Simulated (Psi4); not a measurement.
# GeCl2 (SMILES Cl[Ge]Cl): HF/3-21G

Aim: the energy change on altering one bond length of GeCl2 at HF/3-21G, from 2 runs. 

Program for the calculation: Psi4 1.11.

11 further runs of the same task are left out: 7 that didn't finish, 4 set aside as unsound or not needed.

## (1) Starting point

The species is GeCl2 (3 atoms), meant as a singlet with charge 0. As SMILES, `Cl[Ge]Cl`. The coordinates come from a PBE0-D4/def2-TZVP relaxation.

Bond lengths: Cl1–Ge2 2.182 Å, Ge2–Cl3 2.182 Å. Angles: Cl1–Ge2–Cl3 100.0°.

## (2) The energy at HF/3-21G

cl2ge.xyz reads:

```xyz
3
Cl2Ge
Cl    -0.065420    -1.681680     0.422740
Ge    -0.421210     0.067170    -0.832020
Cl     0.486630     1.614500     0.409270
```

run_ase.py reads:

```python
import numpy as np
from ase.calculators.psi4 import Psi4
from ase.io import read

mol = read('cl2ge.xyz')
calc = Psi4(atoms=mol, method='hf', basis='3-21G', memory='2200MB', num_threads=1, charge=0, multiplicity=1, label='calc')
calc.psi4.set_options({'puream': True, 'e_convergence': 1e-09, 'd_convergence': 1e-08, 'scf_type': 'pk'})
mol.calc = calc

print(f'energy: {mol.get_potential_energy():.6f} eV')
```

The run is started by

```sh
$ python run_ase.py
```

calc.dat:

```text
[...]
  Running in c1 symmetry.
[...]
  Nuclear repulsion =  309.669447877201605
[...]
  Multiplicity = 1
[...]
  Nalpha       = 33
  Nbeta        = 33
[...]
    Number of basis functions: 48
[...]
   @RHF iter   1: -2979.74645388453609   -4.23922e+00   1.43152e-02 ADIIS/DIIS
[...]
   @RHF iter  10: -2980.02233046057336   -1.18234e-11   4.02494e-09 DIIS
[...]
    Orbital Energies [Eh]
    ---------------------
    Doubly Occupied:
       1A   -402.786849     2A   -104.108236     3A   -104.108220
       4A    -52.012670     5A    -46.022960     6A    -46.022779
       7A    -46.022210     8A    -10.503454     9A    -10.503390
      10A     -7.966388    11A     -7.966239    12A     -7.963136
      13A     -7.963110    14A     -7.962875    15A     -7.962568
      16A     -7.241874    17A     -5.193116    18A     -5.192455
      19A     -5.188890    20A     -1.643191    21A     -1.642362
      22A     -1.638990    23A     -1.638604    24A     -1.635982
      25A     -1.125941    26A     -1.092963    27A     -0.681079
      28A     -0.528488    29A     -0.510469    30A     -0.499702
      31A     -0.470117    32A     -0.458169    33A     -0.395093
[...]
  @RHF Final Energy: -2980.02233046057336
   => Energetics <=
    Nuclear Repulsion Energy =            309.6694478772016055
    One-Electron Energy =               -4766.0784118714818760
    Two-Electron Energy =                1476.3866335337070268
    Total Energy =                      -2980.0223304605733574
[...]
 Multipole Moments:
 ------------------------------------------------------------------------------------
     Multipole            Electronic (a.u.)      Nuclear  (a.u.)        Total (a.u.)
 ------------------------------------------------------------------------------------
 L = 1.  Multiply by 2.5417464519 to convert [e a0] to [Debye]
 Dipole X            :         -2.9184131            2.2849651           -0.6334480
 Dipole Y            :          0.4655366           -0.3643995            0.1011371
 Dipole Z            :         -5.7647833            4.5134946           -1.2512887
 Magnitude           :                                                    1.4061324
[...]
```

Standard output:

```text
energy: -81090.537995 eV
```

It took 5.4 s on 1 thread of Intel Xeon at 2.50GHz (Skylake/Cascade Lake), shared host; peak memory 0.24 GiB.

## (3) The distorted shape: energy and gradient at HF/3-21G

run.py reads:

```python
import psi4

psi4.set_memory('2200 MB')
psi4.set_num_threads(1)
psi4.core.set_output_file('psi4.out', False)

mol = psi4.geometry("""
Cl     0.219208    -3.080741     1.426534
Ge    -0.421210     0.067170    -0.832020
Cl     0.486630     1.614500     0.409270
symmetry c1
no_reorient
no_com
""")

psi4.set_options({
    'basis': '3-21G',
    'puream': True,
    'e_convergence': 1e-09,
    'd_convergence': 1e-08,
    'scf_type': 'pk',
})

E, wfn = psi4.gradient('scf', return_wfn=True)
print('gradient / Eh bohr^-1')
print(E.np.round(6))
print(f'energy = {wfn.energy():.10f} Eh')
```

The run is started by

```sh
$ python run.py
```

psi4.out:

```text
[...]
  Running in c1 symmetry.
[...]
  Nuclear repulsion =  237.048898558579481
[...]
  Multiplicity = 1
[...]
  Nalpha       = 33
  Nbeta        = 33
[...]
    Number of basis functions: 48
[...]
   @RHF iter   1: -2979.60825391451635   -4.67311e+00   1.52132e-02 DIIS/ADIIS
[...]
   @RHF iter  14: -2979.90558418903538   -7.73070e-12   3.90297e-09 DIIS
[...]
    Orbital Energies [Eh]
    ---------------------
    Doubly Occupied:
       1A   -402.878377     2A   -104.182292     3A   -103.959164
       4A    -52.101890     5A    -46.111999     6A    -46.111817
       7A    -46.111653     8A    -10.576705     9A    -10.346945
      10A     -8.039288    11A     -8.036034    12A     -8.035783
      13A     -7.810040    14A     -7.808736    15A     -7.808707
      16A     -7.330392    17A     -5.280978    18A     -5.279045
      19A     -5.277968    20A     -1.729893    21A     -1.729437
      22A     -1.727339    23A     -1.726172    24A     -1.725176
      25A     -1.177882    26A     -0.906613    27A     -0.728692
      28A     -0.547798    29A     -0.547441    30A     -0.519301
      31A     -0.325062    32A     -0.325055    33A     -0.306690
[...]
  @RHF Final Energy: -2979.90558418903538
   => Energetics <=
    Nuclear Repulsion Energy =            237.0488985585794808
    One-Electron Energy =               -4619.6882438630491379
    Two-Electron Energy =                1402.7337611154337083
    Total Energy =                      -2979.9055841890358352
[...]
 Multipole Moments:
 ------------------------------------------------------------------------------------
     Multipole            Electronic (a.u.)      Nuclear  (a.u.)        Total (a.u.)
 ------------------------------------------------------------------------------------
 L = 1.  Multiply by 2.5417464519 to convert [e a0] to [Debye]
 Dipole X            :          1.6092460           -2.7958007           -1.1865546
 Dipole Y            :         46.5693327          -43.0416438            3.5276890
 Dipole Z            :        -12.0953689            8.6625575           -3.4328114
 Magnitude           :                                                    5.0632693
[...]
  -Total Gradient:
     Atom            X                  Y                   Z
    ------   -----------------  -----------------  -----------------
       1        0.005246114779    -0.025559722102     0.018427347666
       2       -0.002131869599     0.031027829287    -0.014221483873
       3       -0.003114245294    -0.005468107202    -0.004205863948
[...]
```

On the terminal:

```text
gradient / Eh bohr^-1
[[ 0.005246 -0.02556   0.018427]
 [-0.002132  0.031028 -0.014221]
 [-0.003114 -0.005468 -0.004206]]
energy = -2979.9055841890 Eh
```

Wall time 5.1 s (1 thread of Intel Xeon at 2.50GHz (Skylake/Cascade Lake), shared host); peak memory 0.2 GiB.

## (4) Outcome

At HF/3-21G:

| quantity | value |
| --- | --- |
| first shape: total energy | -2980.02233 Eh |
| first shape: dipole moment | 3.57 D |
| first shape: HOMO energy | -10.75 eV |
| first shape: LUMO energy | -0.62 eV |
| first shape: HOMO–LUMO gap | 10.14 eV |
| distorted shape: total energy | -2979.90558 Eh |
| distorted shape: dipole moment | 12.87 D |
| distorted shape: HOMO energy | -8.35 eV |
| distorted shape: LUMO energy | -2.66 eV |
| distorted shape: HOMO–LUMO gap | 5.68 eV |
| distorted shape: largest force on an atom | 1.759 eV/Å |
| energy change with the Cl1–Ge2 bond stretched from 2.182 to 3.927 Å | 3.177 eV |

In words: One bond (distorted shape) is far stretched, which a spin-restricted single reference describes badly; a broken-symmetry solution may lie lower. With the Cl1–Ge2 bond stretched from 2.182 to 3.927 Å the energy rises by 3.18 eV (73 kcal/mol). The first shape isn't relaxed at this level, so the change isn't measured from a minimum. A restricted reference can't describe the breaking bond well at this length.
